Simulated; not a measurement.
# At²⁺ in [Xe] 4f14 5d8 6s2 6p3 6d2: an all-electron calculation

Aim: the levels, the sizes of the orbitals and the parts of the energy of the astatine ion At2+.

Program: a radial shooting solver on a logarithmic mesh, Libxc functionals. Level of theory: Dirac Kohn-Sham, PBE, spin-unpolarised, spherical densities, point nucleus; open shells fill j = l - 1/2 first. These are calculated values, not measurements, unless marked.

## Step 1: The atom as given

| Property | Result |
| --- | --- |
| element | astatine (Z = 85) |
| charge | +2 |
| electrons | 83 |
| configuration | [Xe] 4f14 5d8 6s2 6p3 6d2 |

In the logs a row gives level, spin channel, occupation and eigenvalue; Etot, Ekin, Encl (electron-nucleus), Eh (Hartree) and Exc are energies, all in hartree; err is the last residual, it the number of iterations.

## Step 2: The calculation

Settings of this run:

```text
Z 85
configuration [Xe] 4f14 5d8 6s2 6p3 6d2
relativity Dirac
functional pbe,pbe
spin unpolarised
j_filling energy
nucleus point
c 137.035999084
```

Launch:

```
> python run_ks.py task.json out
```

The same process makes all the runs of this session.

The program printed:

```text
1s1/2   1   2.0000       -3520.46293002
2s1/2   1   2.0000        -638.75745837
2p1/2   1   2.0000        -614.19232759
2p3/2   1   4.0000        -518.61677037
3s1/2   1   2.0000        -156.88004843
3p1/2   1   2.0000        -145.78533687
3p3/2   1   4.0000        -124.23683129
3d3/2   1   4.0000        -106.23780804
3d5/2   1   6.0000        -101.70814970
4s1/2   1   2.0000         -38.00573508
4p1/2   1   2.0000         -33.14211103
4p3/2   1   4.0000         -27.75895592
4d3/2   1   4.0000         -19.89386404
4d5/2   1   6.0000         -18.89008243
4f5/2   1   6.0000          -8.64024848
4f7/2   1   8.0000          -8.40108859
5s1/2   1   2.0000          -8.16280510
5p1/2   1   2.0000          -6.41383012
5p3/2   1   4.0000          -5.29170524
5d3/2   1   4.0000          -2.76963224
5d5/2   1   4.0000          -2.61341968
6s1/2   1   2.0000          -1.66558041
6p1/2   1   2.0000          -1.19827544
6p3/2   1   1.0000          -1.02111689
6d3/2   1   2.0000          -0.48853357
6d5/2   1   0.0000          -0.47281522
Etot -22922.865885270796
Ekin 27078.564596989843
Encl -58234.4720830641
Eh 8647.135034865654
Exc -414.09343406218863
err 9.717457646154146e-09
it 14
```

Residual by iteration: 1.8e+01, 8.7e+00, 1.1e+00, 3.3e-01, 5.1e-02, 2.2e-03, 7.7e-04, 9.6e-05, 3.4e-05, 1.3e-05, 8.8e-06, 1.2e-07, 9.7e-09, 9.7e-09.

## Step 3: Radial structure

Sizes of the orbitals, from the radial functions (bohr):

| level | occupation | energy (eV) | <r> | outermost maximum (interpolated) | 90 % within | nodes |
| --- | --- | --- | --- | --- | --- | --- |
| 1s1/2 | 2 | -95797 | 0.01528 | 0.00929 | 0.0281 | 0 |
| 2s1/2 | 2 | -17381.5 | 0.06355 | 0.0545 | 0.100 | 1 |
| 2p1/2 | 2 | -16713.0 | 0.05196 | 0.0396 | 0.0872 | 0 |
| 2p3/2 | 4 | -14112.3 | 0.06126 | 0.0477 | 0.0995 | 0 |
| 3s1/2 | 2 | -4268.9 | 0.1652 | 0.154 | 0.244 | 2 |
| 3p1/2 | 2 | -3967.0 | 0.1559 | 0.143 | 0.235 | 1 |
| 3p3/2 | 4 | -3380.7 | 0.1728 | 0.159 | 0.259 | 1 |
| 3d3/2 | 4 | -2890.9 | 0.1498 | 0.123 | 0.233 | 0 |
| 3d5/2 | 6 | -2767.6 | 0.1548 | 0.127 | 0.239 | 0 |
| 4s1/2 | 2 | -1034.2 | 0.3630 | 0.344 | 0.520 | 3 |
| 4p1/2 | 2 | -901.84 | 0.3632 | 0.341 | 0.527 | 2 |
| 4p3/2 | 4 | -755.36 | 0.3982 | 0.373 | 0.576 | 2 |
| 4d3/2 | 4 | -541.34 | 0.3999 | 0.363 | 0.595 | 1 |
| 4d5/2 | 6 | -514.03 | 0.4108 | 0.373 | 0.610 | 1 |
| 4f5/2 | 6 | -235.11 | 0.4143 | 0.325 | 0.652 | 0 |
| 4f7/2 | 8 | -228.61 | 0.4202 | 0.330 | 0.661 | 0 |
| 5s1/2 | 2 | -222.12 | 0.7848 | 0.735 | 1.11 | 4 |
| 5p1/2 | 2 | -174.53 | 0.8278 | 0.765 | 1.18 | 3 |
| 5p3/2 | 4 | -143.99 | 0.9091 | 0.838 | 1.30 | 3 |
| 5d3/2 | 4 | -75.366 | 1.064 | 0.937 | 1.56 | 2 |
| 5d5/2 | 4 | -71.115 | 1.095 | 0.963 | 1.61 | 2 |
| 6s1/2 | 2 | -45.323 | 1.781 | 1.63 | 2.53 | 5 |
| 6p1/2 | 2 | -32.607 | 2.014 | 1.81 | 2.89 | 4 |
| 6p3/2 | 1 | -27.786 | 2.226 | 2.00 | 3.19 | 4 |
| 6d3/2 | 2 | -13.294 | 3.152 | 2.72 | 4.63 | 3 |
| 6d5/2 | 0 | -12.866 | 3.240 | 2.80 | 4.76 | 3 |

The radial density on a logarithmic grid:

| r (bohr) | 4πr²ρ (e/bohr) |
| --- | --- |
| 0.000591 | 7.222 |
| 0.000940 | 14.08 |
| 0.00149 | 26.50 |
| 0.00240 | 47.59 |
| 0.00381 | 77.38 |
| 0.00606 | 109.6 |
| 0.00964 | 126.7 |
| 0.0155 | 117.4 |
| 0.0246 | 116.4 |
| 0.0391 | 154.1 |
| 0.0622 | 146.2 |
| 0.0997 | 136.0 |
| 0.158 | 138.8 |
| 0.252 | 90.63 |
| 0.401 | 91.89 |
| 0.643 | 34.33 |
| 1.02 | 19.37 |
| 1.63 | 6.550 |
| 2.59 | 2.428 |
| 4.15 | 0.4442 |
| 6.59 | 0.02215 |

Slater integrals of the outer shells (eV):

| integral | shells | value |
| --- | --- | --- |
| F0 | 6d3/2, 6d3/2 | 7.779 |
| F2 | 6d3/2, 6d3/2 | 4.197 |
| F4 | 6d3/2, 6d3/2 | 2.825 |
| F0 | 6d3/2, 6p3/2 | 8.897 |
| F2 | 6d3/2, 6p3/2 | 4.346 |
| G1 | 6d3/2, 6p3/2 | 4.812 |
| G3 | 6d3/2, 6p3/2 | 3.034 |
| F0 | 6d3/2, 6p1/2 | 9.118 |
| F2 | 6d3/2, 6p1/2 | 4.124 |
| G1 | 6d3/2, 6p1/2 | 3.956 |

X-ray form factor f at sin θ/λ (1/Å): 0.05: 81.80, 0.15: 74.84, 0.25: 67.01, 0.4: 56.89, 0.6: 46.13, 1: 31.82, 1.5: 21.28.

## Step 4: What came out

```
                        quantity                   value
                    total energy     -22922.8659 hartree
exchange-correlation share of it                  1.81 %
                            −T/E                  1.1813
          highest occupied level       6d3/2, -13.294 eV
    most extended occupied level  6d3/2, <r> = 3.15 bohr
 radius at density 0.001 e/bohr³               4.60 bohr
    maxima of the radial density                       4
```

The radial density shows 4 maxima for 6 occupied principal shells; where shells overlap, one shows as a shoulder or not at all. Relativity lifts −T/E to 1.181. This is not the tabulated ground configuration, so its levels and sizes aren't those of the ground state, and no measured value stands beside it.

The run behind this needed 0.23 s of wall time on one thread (processor not recorded).
